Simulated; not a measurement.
# HfSi5: from a guess to a relaxed structure, part 2 of 4

The task: take a trial cell of HfSi5 to zero force and stress.

DFT PBE, scalar-relativistic, plane waves, PAW.

## Step 3: Rough relaxation on the coarse mesh

input.yaml

```yaml
crystal:
  lattice:
    - [5.15967597, 0.0, 0.0]
    - [-2.57983799, 4.46841047, 0.0]
    - [0.0, 0.0, 4.30149583]
  atoms:
    - { symbol: Hf, position: [0.0, 0.0, 0.0] }
    - { symbol: Si, position: [0.5, 0.0, 0.5] }
    - { symbol: Si, position: [0.5, 0.5, 0.5] }
    - { symbol: Si, position: [0.0, 0.5, 0.5] }
    - { symbol: Si, position: [0.33333333, 0.66666667, 0.0] }
    - { symbol: Si, position: [0.66666667, 0.33333333, 0.0] }
basis:
  ecutwfc: 420
kpoints:
  mp_grid: { grid: [6, 6, 4] }
hamiltonian:
  xc: pbe
scf:
  occupations: { method: gaussian, width: 0.1 }
  lower_state_search: "off"
output:
  forces: true
  stress: true
  eigenvalues: true
relax:
  adjacent_minimum: "off"
  f_tol: 0.04
  max_steps: 70
  cell: { stress_tol: 0.4 }
```

Run with:

```
$ dft run input.yaml --threads 1 --pin off --max-ram 2560MiB --backend cpu --events-out ev --progress --plain --runs-dir out
```

Standard output:

```text
Warning: RAYON_NUM_THREADS=1 ignored (pool sized by the plan → 1); use --threads N
Engine: dft, x86_64-unknown-linux-gnu
Pseudopotentials: kind: paw
Pseudopotential: Hf, paw, valence charge 26, recommended cutoff 420 eV (normal), Hf.paw
Pseudopotential: Si, paw, valence charge 4, recommended cutoff 420 eV (normal), Si.paw
Functional definition: PBE
  parameter kappa = 0.804
  parameter beta = 0.06672455060314922
  exchange = pbe_x(kappa = kappa, mu = beta*pi^2/3)
  correlation = pbe_c(beta = beta)
Crystal: 6 atoms, lattice volume = 99.173 Å³
Basis set: ecut = 420 eV, 1929 PW (Γ), exchange–correlation on 72×72×60 points (8 copies of the dense FFT grid, shifted against one another)
Bands: 29, of which v1, the nominal top of the filled ones, is band 23 counted from 1 (22 counted from 0)
Symmetry: 24 space group operations
Space group: P6/mmm (ITA 191), of the structure as read, at distance tolerance 4.6e-5 Å
k-points: 21 of 144
Non-local potential: Hf, projectors of the file, l = 0: 3, l = 1: 2, l = 2: 2, l = 3: 3
Non-local potential: Si, projectors of the file, l = 0: 2, l = 1: 2, l = 2: 2
PAW form: soft (Blöchl's): semilocal exchange-correlation on the pseudo side does not see the compensation charge
PAW one-centre angular grid: Hf, 590 points (default); XC on 64 Gauss nodes
PAW one-centre angular grid: Si, 110 points (default); XC on 64 Gauss nodes
Initial density: superposition of atomic densities (neutral atoms: chi_scale 0, normalization atom), corrected by the library's trained network
Initial wavefunctions: pseudopotential atomic-orbital guess
Functional: x = pbe(κ = 0.804, μ = 0.2195149727645171), c = pbe(β = 0.06672455060314922)
SCF iter   1: F=—  HF=-18898.407987 eV  |F-HF|=—  |Δ(HF+E_count)|=         —  Δρ=5.06e-3  dr2=7.92e-2  ethr=1.77e-3  ⟨swp⟩=5.9  Hψ=2572  notcnv=0
preconditioner: auto → Kerker (q_TF=auto, 2.400 Å⁻¹)  [metal: Δε(μ)=0.030 eV  Ē_g=9.839 eV  σ=0.100 eV  W_gap=0.17  n_scr=20 (ndim 8)  ℏωp=23.0 eV  f_vac=0.000  D(μ)=4.53/eV (n_scr^D=44)]
SCF iter   2: F=—  HF=-18898.398021 eV  |F-HF|=—  |Δ(HF+E_count)|=   9.97e-3  Δρ=2.54e-3  dr2=1.45e-2  ethr=1.72e-4  ⟨swp⟩=1.1  Hψ=780  notcnv=0
SCF iter   3: F=—  HF=-18898.395677 eV  |F-HF|=—  |Δ(HF+E_count)|=   2.34e-3  Δρ=9.81e-4  dr2=1.75e-3  ethr=3.15e-5  ⟨swp⟩=2.2  Hψ=985  notcnv=0
SCF iter   4: F=—  HF=-18898.394892 eV  |F-HF|=—  |Δ(HF+E_count)|=   7.85e-4  Δρ=4.78e-4  dr2=3.05e-4  ethr=3.81e-6  ⟨swp⟩=2.0  Hψ=1081  notcnv=0  defer=1
SCF iter   5: F=—  HF=-18898.394792 eV  |F-HF|=—  |Δ(HF+E_count)|=   9.97e-5  Δρ=1.20e-4  dr2=1.49e-5  ethr=6.63e-7  ⟨swp⟩=2.0  Hψ=987  notcnv=0  defer=1
SCF iter   6: F=—  HF=-18898.394774 eV  |F-HF|=—  |Δ(HF+E_count)|=   1.85e-5  Δρ=3.15e-5  dr2=1.24e-6  ethr=3.23e-8  ⟨swp⟩=2.0  Hψ=1085  notcnv=0  defer=1
SCF iter   7: F=—  HF=-18898.394773 eV  |F-HF|=—  |Δ(HF+E_count)|=   2.55e-7  Δρ=7.44e-6  dr2=1.07e-7  ethr=2.69e-9  ⟨swp⟩=3.0  Hψ=1100  notcnv=0  defer=1
SCF iter   8: F=-18898.394773 eV  HF=-18898.394773 eV  |F-HF|=7.81e-9  |Δ(HF+E_count)|=   2.49e-8  Δρ=2.41e-6  dr2=1.12e-8  ethr=2.17e-10  ⟨swp⟩=7.0  Hψ=2102  notcnv=0
SCF 1 converged in 8 iterations: F = -18898.394773 eV  dr2 = 1.12e-8
relax step   1: F+E_penalty+E_count = -18898.39477334 eV  Δ(F+E_penalty+E_count) = +0.000e0 eV  max|allowed force component| = 1.480e-16 eV/Å  Δτ_max = 0.0000 Å  P = -5.525 GPa  Ω = 99.173 Å³  (8 SCF iters, dr2 threshold 1.00e-7 eV, accepted)
Crystal: 6 atoms, lattice volume = 93.629 Å³
Basis set: ecut = 420 eV, 1821 PW (Γ), exchange–correlation on 72×72×60 points (8 copies of the dense FFT grid, shifted against one another)
Initial density: handed on by an earlier stage of this run
Initial wavefunctions: those handed on with the density
iter 1 solved again at ethr=8.83e-5 eV; its pass at ethr=3.10e-3 eV (dr2=4.06e-2 eV) is discarded
SCF iter   1: F=—  HF=-18898.588379 eV  |F-HF|=—  |Δ(HF+E_count)|=         —  Δρ=4.94e-3  dr2=4.08e-2  ethr=8.83e-5  ⟨swp⟩=1.1  Hψ=3331  notcnv=0
preconditioner: auto → Kerker (q_TF=auto, 2.424 Å⁻¹)  [metal: Δε(μ)=0.024 eV  Ē_g=9.967 eV  σ=0.100 eV  W_gap=0.14  n_scr=20 (ndim 8)  ℏωp=23.7 eV  f_vac=0.000  D(μ)=4.85/eV (n_scr^D=46)]
SCF iter   2: F=—  HF=-18898.579986 eV  |F-HF|=—  |Δ(HF+E_count)|=   8.39e-3  Δρ=2.75e-3  dr2=1.21e-2  ethr=8.83e-5  ⟨swp⟩=1.3  Hψ=616  notcnv=0
SCF iter   3: F=—  HF=-18898.576339 eV  |F-HF|=—  |Δ(HF+E_count)|=   3.65e-3  Δρ=5.73e-4  dr2=5.48e-4  ethr=2.62e-5  ⟨swp⟩=3.0  Hψ=1079  notcnv=0
SCF iter   4: F=—  HF=-18898.576145 eV  |F-HF|=—  |Δ(HF+E_count)|=   1.94e-4  Δρ=3.43e-4  dr2=1.98e-4  ethr=1.19e-6  ⟨swp⟩=2.0  Hψ=1096  notcnv=0
SCF iter   5: F=—  HF=-18898.576003 eV  |F-HF|=—  |Δ(HF+E_count)|=   1.41e-4  Δρ=1.14e-4  dr2=2.11e-5  ethr=4.30e-7  ⟨swp⟩=2.0  Hψ=1055  notcnv=0
SCF iter   6: F=—  HF=-18898.575998 eV  |F-HF|=—  |Δ(HF+E_count)|=   5.06e-6  Δρ=2.54e-5  dr2=8.60e-7  ethr=4.59e-8  ⟨swp⟩=2.0  Hψ=984  notcnv=0
SCF iter   7: F=-18898.575998 eV  HF=-18898.575998 eV  |F-HF|=1.43e-8  |Δ(HF+E_count)|=   9.93e-8  Δρ=3.70e-6  dr2=1.14e-8  ethr=1.30e-9  ⟨swp⟩=5.8  Hψ=2721  notcnv=0
SCF 2 converged in 7 iterations: F = -18898.575998 eV  dr2 = 1.14e-8
relax step   2: F+E_penalty+E_count = -18898.57599806 eV  Δ(F+E_penalty+E_count) = -1.812e-1 eV  max|allowed force component| = 3.269e-16 eV/Å  Δτ_max = 0.0000 Å  P = -0.927 GPa  Ω = 93.629 Å³  energy of the carried Pulay correction = +1.038e-3 eV  (7 SCF iters, dr2 threshold 6.00e-7 eV, accepted)
Crystal: 6 atoms, lattice volume = 91.303 Å³
Basis set: ecut = 420 eV, 1785 PW (Γ), exchange–correlation on 72×72×60 points (8 copies of the dense FFT grid, shifted against one another)
iter 1 solved again at ethr=1.13e-4 eV; its pass at ethr=3.10e-3 eV (dr2=5.22e-2 eV) is discarded
SCF iter   1: F=—  HF=-18898.610450 eV  |F-HF|=—  |Δ(HF+E_count)|=         —  Δρ=6.04e-3  dr2=5.30e-2  ethr=1.13e-4  ⟨swp⟩=1.1  Hψ=3619  notcnv=0
preconditioner: auto → Kerker (q_TF=auto, 2.434 Å⁻¹)  [metal: Δε(μ)=0.025 eV  Ē_g=9.994 eV  σ=0.100 eV  W_gap=0.14  n_scr=20 (ndim 8)  ℏωp=24.0 eV  f_vac=0.000  D(μ)=3.30/eV (n_scr^D=20)]
SCF iter   2: F=—  HF=-18898.599460 eV  |F-HF|=—  |Δ(HF+E_count)|=   1.10e-2  Δρ=3.70e-3  dr2=2.10e-2  ethr=1.13e-4  ⟨swp⟩=1.0  Hψ=609  notcnv=0
SCF iter   3: F=—  HF=-18898.592970 eV  |F-HF|=—  |Δ(HF+E_count)|=   6.49e-3  Δρ=6.21e-4  dr2=6.60e-4  ethr=4.57e-5  ⟨swp⟩=2.4  Hψ=1031  notcnv=0
SCF iter   4: F=—  HF=-18898.592632 eV  |F-HF|=—  |Δ(HF+E_count)|=   3.38e-4  Δρ=4.03e-4  dr2=2.20e-4  ethr=1.43e-6  ⟨swp⟩=2.1  Hψ=1118  notcnv=0
SCF iter   5: F=—  HF=-18898.592551 eV  |F-HF|=—  |Δ(HF+E_count)|=   8.09e-5  Δρ=1.87e-4  dr2=5.24e-5  ethr=4.79e-7  ⟨swp⟩=2.3  Hψ=1010  notcnv=0
SCF iter   6: F=—  HF=-18898.592545 eV  |F-HF|=—  |Δ(HF+E_count)|=   6.69e-6  Δρ=3.57e-5  dr2=1.61e-6  ethr=1.14e-7  ⟨swp⟩=2.5  Hψ=1051  notcnv=0
SCF iter   7: F=-18898.592544 eV  HF=-18898.592545 eV  |F-HF|=9.46e-9  |Δ(HF+E_count)|=   1.60e-7  Δρ=5.74e-6  dr2=2.77e-8  ethr=1.30e-9  ⟨swp⟩=8.0  Hψ=3292  notcnv=0
SCF 3 converged in 7 iterations: F = -18898.592544 eV  dr2 = 2.77e-8
relax step   3: F+E_penalty+E_count = -18898.59254450 eV  Δ(F+E_penalty+E_count) = -1.655e-2 eV  max|allowed force component| = 1.419e-16 eV/Å  Δτ_max = 0.0000 Å  P = +3.357 GPa  Ω = 91.303 Å³  energy of the carried Pulay correction = +1.518e-3 eV  (7 SCF iters, dr2 threshold 6.00e-7 eV, accepted)
Crystal: 6 atoms, lattice volume = 93.270 Å³
Basis set: ecut = 420 eV, 1797 PW (Γ), exchange–correlation on 72×72×60 points (8 copies of the dense FFT grid, shifted against one another)
iter 1 solved again at ethr=2.50e-5 eV; its pass at ethr=3.10e-3 eV (dr2=1.15e-2 eV) is discarded
SCF iter   1: F=—  HF=-18898.620210 eV  |F-HF|=—  |Δ(HF+E_count)|=         —  Δρ=2.75e-3  dr2=1.12e-2  ethr=2.50e-5  ⟨swp⟩=1.2  Hψ=3420  notcnv=0
preconditioner: auto → Kerker (q_TF=auto, 2.425 Å⁻¹)  [metal: Δε(μ)=0.025 eV  Ē_g=9.937 eV  σ=0.100 eV  W_gap=0.14  n_scr=20 (ndim 8)  ℏωp=23.7 eV  f_vac=0.000  D(μ)=4.07/eV (n_scr^D=26)]
SCF iter   2: F=—  HF=-18898.617856 eV  |F-HF|=—  |Δ(HF+E_count)|=   2.35e-3  Δρ=1.65e-3  dr2=4.28e-3  ethr=2.44e-5  ⟨swp⟩=1.0  Hψ=609  notcnv=0
SCF iter   3: F=—  HF=-18898.616535 eV  |F-HF|=—  |Δ(HF+E_count)|=   1.32e-3  Δρ=2.91e-4  dr2=1.68e-4  ethr=9.31e-6  ⟨swp⟩=2.6  Hψ=1052  notcnv=0
SCF iter   4: F=—  HF=-18898.616444 eV  |F-HF|=—  |Δ(HF+E_count)|=   9.12e-5  Δρ=1.88e-4  dr2=4.94e-5  ethr=3.66e-7  ⟨swp⟩=2.1  Hψ=1106  notcnv=0
SCF iter   5: F=—  HF=-18898.616422 eV  |F-HF|=—  |Δ(HF+E_count)|=   2.26e-5  Δρ=8.42e-5  dr2=9.58e-6  ethr=1.07e-7  ⟨swp⟩=2.0  Hψ=1042  notcnv=0
SCF iter   6: F=-18898.616420 eV  HF=-18898.616420 eV  |F-HF|=3.41e-8  |Δ(HF+E_count)|=   1.26e-6  Δρ=1.52e-5  dr2=2.66e-7  ethr=1.30e-9  ⟨swp⟩=5.0  Hψ=3360  notcnv=0
SCF 4 converged in 6 iterations: F = -18898.616420 eV  dr2 = 2.66e-7
relax step   4: F+E_penalty+E_count = -18898.61642026 eV  Δ(F+E_penalty+E_count) = -2.388e-2 eV  max|allowed force component| = 1.449e-16 eV/Å  Δτ_max = 0.0000 Å  P = +0.213 GPa  Ω = 93.270 Å³  energy of the carried Pulay correction = +1.127e-3 eV  (6 SCF iters, dr2 threshold 6.00e-7 eV, accepted)
Crystal: 6 atoms, lattice volume = 93.295 Å³
iter 1 solved again at ethr=2.89e-6 eV; its pass at ethr=3.10e-3 eV (dr2=1.33e-3 eV) is discarded
SCF iter   1: F=—  HF=-18898.622866 eV  |F-HF|=—  |Δ(HF+E_count)|=         —  Δρ=1.06e-3  dr2=1.49e-3  ethr=2.89e-6  ⟨swp⟩=2.3  Hψ=3405  notcnv=0
preconditioner: auto → Kerker (q_TF=auto, 2.425 Å⁻¹)  [metal: Δε(μ)=0.060 eV  Ē_g=9.939 eV  σ=0.100 eV  W_gap=0.30  n_scr=20 (ndim 8)  ℏωp=23.7 eV  f_vac=0.000  D(μ)=3.66/eV (n_scr^D=26)]
SCF iter   2: F=—  HF=-18898.622567 eV  |F-HF|=—  |Δ(HF+E_count)|=   2.99e-4  Δρ=6.37e-4  dr2=5.73e-4  ethr=2.89e-6  ⟨swp⟩=1.0  Hψ=609  notcnv=0
SCF iter   3: F=—  HF=-18898.622374 eV  |F-HF|=—  |Δ(HF+E_count)|=   1.92e-4  Δρ=1.00e-4  dr2=1.48e-5  ethr=1.25e-6  ⟨swp⟩=3.0  Hψ=1117  notcnv=0
SCF iter   4: F=—  HF=-18898.622365 eV  |F-HF|=—  |Δ(HF+E_count)|=   9.54e-6  Δρ=6.24e-5  dr2=6.53e-6  ethr=3.22e-8  ⟨swp⟩=2.0  Hψ=1083  notcnv=0
SCF iter   5: F=—  HF=-18898.622364 eV  |F-HF|=—  |Δ(HF+E_count)|=   8.17e-7  Δρ=2.44e-5  dr2=6.54e-7  ethr=1.42e-8  ⟨swp⟩=2.6  Hψ=1015  notcnv=0
SCF iter   6: F=-18898.622364 eV  HF=-18898.622364 eV  |F-HF|=1.39e-8  |Δ(HF+E_count)|=   7.00e-8  Δρ=5.27e-6  dr2=3.01e-8  ethr=1.30e-9  ⟨swp⟩=6.7  Hψ=2804  notcnv=0
SCF 5 converged in 6 iterations: F = -18898.622364 eV  dr2 = 3.01e-8
relax step   5: F+E_penalty+E_count = -18898.62236380 eV  Δ(F+E_penalty+E_count) = -5.944e-3 eV  max|allowed force component| = 2.498e-16 eV/Å  Δτ_max = 0.0000 Å  P = +0.525 GPa  Ω = 93.295 Å³  energy of the carried Pulay correction = +1.130e-3 eV  (6 SCF iters, dr2 threshold 6.00e-7 eV, accepted)
Crystal: 6 atoms, lattice volume = 93.797 Å³
iter 1 solved again at ethr=5.16e-7 eV; its pass at ethr=3.10e-3 eV (dr2=2.37e-4 eV) is discarded
SCF iter   1: F=—  HF=-18898.623977 eV  |F-HF|=—  |Δ(HF+E_count)|=         —  Δρ=4.55e-4  dr2=2.45e-4  ethr=5.16e-7  ⟨swp⟩=2.4  Hψ=3305  notcnv=0
preconditioner: auto → Kerker (q_TF=auto, 2.423 Å⁻¹)  [metal: Δε(μ)=0.075 eV  Ē_g=9.917 eV  σ=0.100 eV  W_gap=0.39  n_scr=20 (ndim 8)  ℏωp=23.6 eV  f_vac=0.000  D(μ)=3.68/eV (n_scr^D=26)]
SCF iter   2: F=—  HF=-18898.623906 eV  |F-HF|=—  |Δ(HF+E_count)|=   7.13e-5  Δρ=2.64e-4  dr2=7.66e-5  ethr=5.16e-7  ⟨swp⟩=1.2  Hψ=617  notcnv=0
SCF iter   3: F=—  HF=-18898.623882 eV  |F-HF|=—  |Δ(HF+E_count)|=   2.42e-5  Δρ=4.77e-5  dr2=2.73e-6  ethr=1.66e-7  ⟨swp⟩=2.4  Hψ=1060  notcnv=0
SCF iter   4: F=—  HF=-18898.623879 eV  |F-HF|=—  |Δ(HF+E_count)|=   2.46e-6  Δρ=2.54e-5  dr2=9.71e-7  ethr=1.30e-9  ⟨swp⟩=7.8  Hψ=3377  notcnv=0
SCF iter   5: F=-18898.623879 eV  HF=-18898.623879 eV  |F-HF|=5.62e-8  |Δ(HF+E_count)|=   3.38e-7  Δρ=8.59e-6  dr2=1.07e-7  ethr=1.30e-9  ⟨swp⟩=4.8  Hψ=2215  notcnv=0
SCF 6 converged in 5 iterations: F = -18898.623879 eV  dr2 = 1.07e-7
relax step   6: F+E_penalty+E_count = -18898.62387880 eV  Δ(F+E_penalty+E_count) = -1.515e-3 eV  max|allowed force component| = 1.850e-16 eV/Å  Δτ_max = 0.0000 Å  P = +0.148 GPa  Ω = 93.797 Å³  energy of the carried Pulay correction = +1.040e-3 eV  (5 SCF iters, dr2 threshold 6.00e-7 eV, accepted)
Initial wavefunctions: pseudopotential atomic-orbital guess (no wavefunctions were taken with the density)
iter 1 solved again at ethr=2.19e-7 eV; its pass at ethr=3.10e-3 eV (dr2=1.01e-4 eV) is discarded
SCF iter   1: F=—  HF=-18898.623362 eV  |F-HF|=—  |Δ(HF+E_count)|=         —  Δρ=4.71e-5  dr2=2.87e-7  ethr=2.19e-7  ⟨swp⟩=3.0  Hψ=4175  notcnv=0
preconditioner: auto → Kerker (q_TF=auto, 2.423 Å⁻¹)  [metal: Δε(μ)=0.073 eV  Ē_g=9.917 eV  σ=0.100 eV  W_gap=0.38  n_scr=20 (ndim 8)  ℏωp=23.6 eV  f_vac=0.000  D(μ)=3.72/eV (n_scr^D=26)]
SCF iter   2: F=—  HF=-18898.623346 eV  |F-HF|=—  |Δ(HF+E_count)|=   1.56e-5  Δρ=3.14e-5  dr2=4.74e-7  ethr=6.24e-10  ⟨swp⟩=2.1  Hψ=1107  notcnv=0
SCF iter   3: F=—  HF=-18898.623346 eV  |F-HF|=—  |Δ(HF+E_count)|=   1.36e-7  Δρ=1.76e-5  dr2=8.71e-8  ethr=6.24e-10  ⟨swp⟩=2.0  Hψ=1066  notcnv=0
SCF iter   4: F=—  HF=-18898.623346 eV  |F-HF|=—  |Δ(HF+E_count)|=   1.55e-7  Δρ=3.54e-6  dr2=7.55e-9  ethr=1.89e-10  ⟨swp⟩=2.0  Hψ=907  notcnv=0
SCF iter   5: F=-18898.623346 eV  HF=-18898.623346 eV  |F-HF|=2.07e-10  |Δ(HF+E_count)|=   4.62e-9  Δρ=7.60e-7  dr2=8.51e-10  ethr=8.35e-12  ⟨swp⟩=4.7  Hψ=2183  notcnv=0
SCF 7 converged in 5 iterations: F = -18898.623346 eV  dr2 = 8.51e-10
relax step   7: F+E_penalty+E_count = -18898.62334644 eV  Δ(F+E_penalty+E_count) = +5.324e-4 eV  max|allowed force component| = 2.313e-16 eV/Å  Δτ_max = 0.0000 Å  P = +0.142 GPa  Ω = 93.797 Å³  stress off target by 2.20e-1 GPa  SCF on the basis re-selected at this cell (its energy is not comparable with the rows above)  (5 SCF iters)
basis re-selected at this cell: Δ(F+E_penalty+E_count) = +5.324e-4 eV, ΔP = -0.006 GPa vs the last step (what re-selecting the basis moved, of the pressure what is left beyond the Pulay correction that the steps carried, after the strain that the cell walked since its last selection, with what the two solves' SCF thresholds leave and, on support functions, any second-order correction that the steps lacked; it is no measure of the basis error at this ecutwfc). This SCF's stress stands 2.20e-1 GPa from its target on what of the cell is left free (relax.cell.stress_tol is 4.00e-1 GPa) and its largest allowed force component is 2.31e-16 eV/Å (relax.f_tol is 4.00e-2 eV/Å): within both
SCF converged after 5 iterations
Free energy (F): -18898.623346 eV
Harris-Foulkes:  -18898.623346 eV  (|F-HF|=2.07e-10)
Internal energy: -18898.604741 eV  (E = F + TS)
E sigma→0 (E₀):  -18898.614044 eV
Entropy (-TS):   -0.018606 eV (-3.101 meV/atom)
Fermi energy:    13.140248 eV
--- Per-component energies (eV) ---
  E_band       = -16.176317
  E_kinetic    = 632.361996
  E_local      = -7161.795037  (includes V_loc(G=0)·N_el)
  E_nonlocal   = -1118.579985
  E_hartree    = 3361.000392
  E_xc         = -580.997843
  E_vxc        = -506.731869  (∫ρ·V_xc dr)
  E_paw        = -9487.516498  (= ΣΔE_a)
  E_vpaw       = 1416.568021  (= ΣTr[D̂ρ^β])
  E_aug_tail   = 0.000030  (compensation charges beyond the density's cutoff)
  E_ewald      = -4543.077796
  E_smearing   = -0.018606  (= −TS)
  E_closure    = -0.000000  (closes the sum)
  Σ components = -18898.623346   (vs F -18898.623346, Δ=0.00e0)
--- Forces (eV/Å), atoms counted from 1 ---
  atom   1  Hf    -0.00000000    -0.00000000     0.00000000
  atom   2  Si    -0.00000000    -0.00000000     0.00000000
  atom   3  Si     0.00000000     0.00000000     0.00000000
  atom   4  Si     0.00000000     0.00000000     0.00000000
  atom   5  Si    -0.00000000     0.00000000    -0.00000000
  atom   6  Si     0.00000000    -0.00000000     0.00000000
  max |Σ_I F_I| component: 5.55e-17 eV/Å
--- Stress (GPa, compression-positive) ---
        0.103174      -0.000000       0.000000
       -0.000000       0.103174       0.000000
        0.000000       0.000000       0.219750
  P = ⅓ Tr σ = 0.1420 GPa (1.420 kbar)
--- Band table (eV; the first three rows and the last of 21) ---
  k-point 0: bands = ["-49.5582", "-18.3725", "-18.1139", "-18.1139", "-0.9908", "0.3976", "0.4100", "0.4100", "0.4570", "0.4570", "0.5342", "0.5476", "4.7275", "6.1252", "6.1252", "6.1953", "6.5699", "8.9535", "8.9535", "11.6580", "11.9306", "12.1787", "12.7106", "12.7106", "13.1906", "13.1906", "13.3063", "13.3063", "15.8840"]
  k-point 1: bands = ["-49.5582", "-18.3780", "-18.1133", "-18.1133", "-0.5456", "0.3980", "0.4109", "0.4109", "0.4562", "0.4562", "0.5349", "0.5476", "3.3396", "5.1060", "6.5715", "6.5715", "8.9420", "8.9420", "9.1139", "10.0515", "10.0712", "10.0712", "12.5242", "12.8065", "12.8065", "15.8178", "16.0930", "16.0930", "16.3320"]
  k-point 2: bands = ["-49.5581", "-18.3836", "-18.1128", "-18.1128", "0.3074", "0.4118", "0.4118", "0.4555", "0.4555", "0.4629", "0.5357", "0.5476", "1.5479", "5.7642", "7.5948", "7.8497", "7.8497", "7.9511", "7.9511", "8.9283", "8.9283", "12.5318", "12.5318", "13.4777", "13.5234", "15.5901", "15.9169", "16.5611", "16.5611"]
  k-point 20: bands = ["-49.5581", "-18.3825", "-18.1182", "-18.1182", "0.3978", "0.4094", "0.4094", "0.4546", "0.4546", "0.5409", "0.5440", "2.0736", "2.0736", "3.5866", "3.5866", "5.7232", "6.7733", "10.2866", "10.2866", "11.6759", "11.6759", "13.2414", "14.2218", "14.6779", "15.4053", "15.4053", "15.9270", "15.9270", "16.4704"]
--- Relaxed structure (6 steps of the walk, 6 accepted, 1 SCFs on fresh bases) ---
  F+E_penalty+E_count = -18898.62334644 eV   max|allowed force component| = 2.313e-16 eV/Å   (the final SCF, on the basis selected at the relaxed cell)
  cell:  # Å, volume = 93.7971 Å³
    - [4.945521150135127, 2.766935407597222e-9, 1.1487288141697599e-18]
    - [-2.4727605774637995, 4.282946949586788, -5.7436440764146965e-19]
    - [9.576671539244554e-19, -2.5354944757883313e-34, 4.42827608145425]
  atoms:
    - { symbol: Hf, position: [3.476014982133719e-35, -3.831200697186352e-35, 2.3182538441796384e-69] }
    - { symbol: Si, position: [0.5, -5.163623803248035e-26, 0.5] }
    - { symbol: Si, position: [0.4999999999999999, 0.49999999999999983, 0.5] }
    - { symbol: Si, position: [-9.682166191817269e-20, 0.4999999999999999, 0.5] }
    - { symbol: Si, position: [0.33333333333333326, 0.6666666666666664, -3.345619487635596e-35] }
    - { symbol: Si, position: [0.6666666666666666, 0.3333333333333332, 7.222237291452134e-35] }
```

Run time: 25 s. Hardware: 1 thread of AMD EPYC 7R32 (Zen 2), shared host; peak memory 0.41 GiB.

The steps of the relaxation:

| step | energy from step 1 (eV/cell) | largest force component (eV/Å) | pressure (GPa) | volume (Å³) |
| --- | --- | --- | --- | --- |
| 1 | 0.0000 | 0.0000 | -5.52 | 99.17 |
| 2 | -0.1812 | 0.0000 | -0.93 | 93.63 |
| 3 | -0.1978 | 0.0000 | 3.36 | 91.30 |
| 4 | -0.2216 | 0.0000 | 0.21 | 93.27 |
| 5 | -0.2276 | 0.0000 | 0.53 | 93.30 |
| 6 | -0.2291 | 0.0000 | 0.15 | 93.80 |
| 7 | -0.2286 | 0.0000 | 0.14 | 93.80 |

Step 1 is the start. Step 7 repeats the geometry before it on a plane-wave basis chosen anew for that cell, so its energy need not be comparable with the rows above.

|  | before | after | change |
| --- | --- | --- | --- |
| a (Å) | 5.160 | 4.946 | -4.2 % |
| b (Å) | 5.160 | 4.946 | -4.2 % |
| c (Å) | 4.301 | 4.428 | +2.9 % |
| volume (Å³/atom) | 16.53 | 15.63 | -5.4 % |
| shortest distance (Å) | 2.580 | 2.473 | -4.2 % |
| space group (0.01 Å) | P6/mmm | P6/mmm | same |

The run keeps the 24 symmetry operations of the start, so it could not have lowered the symmetry.

(Part 2 of 4 ends here.)
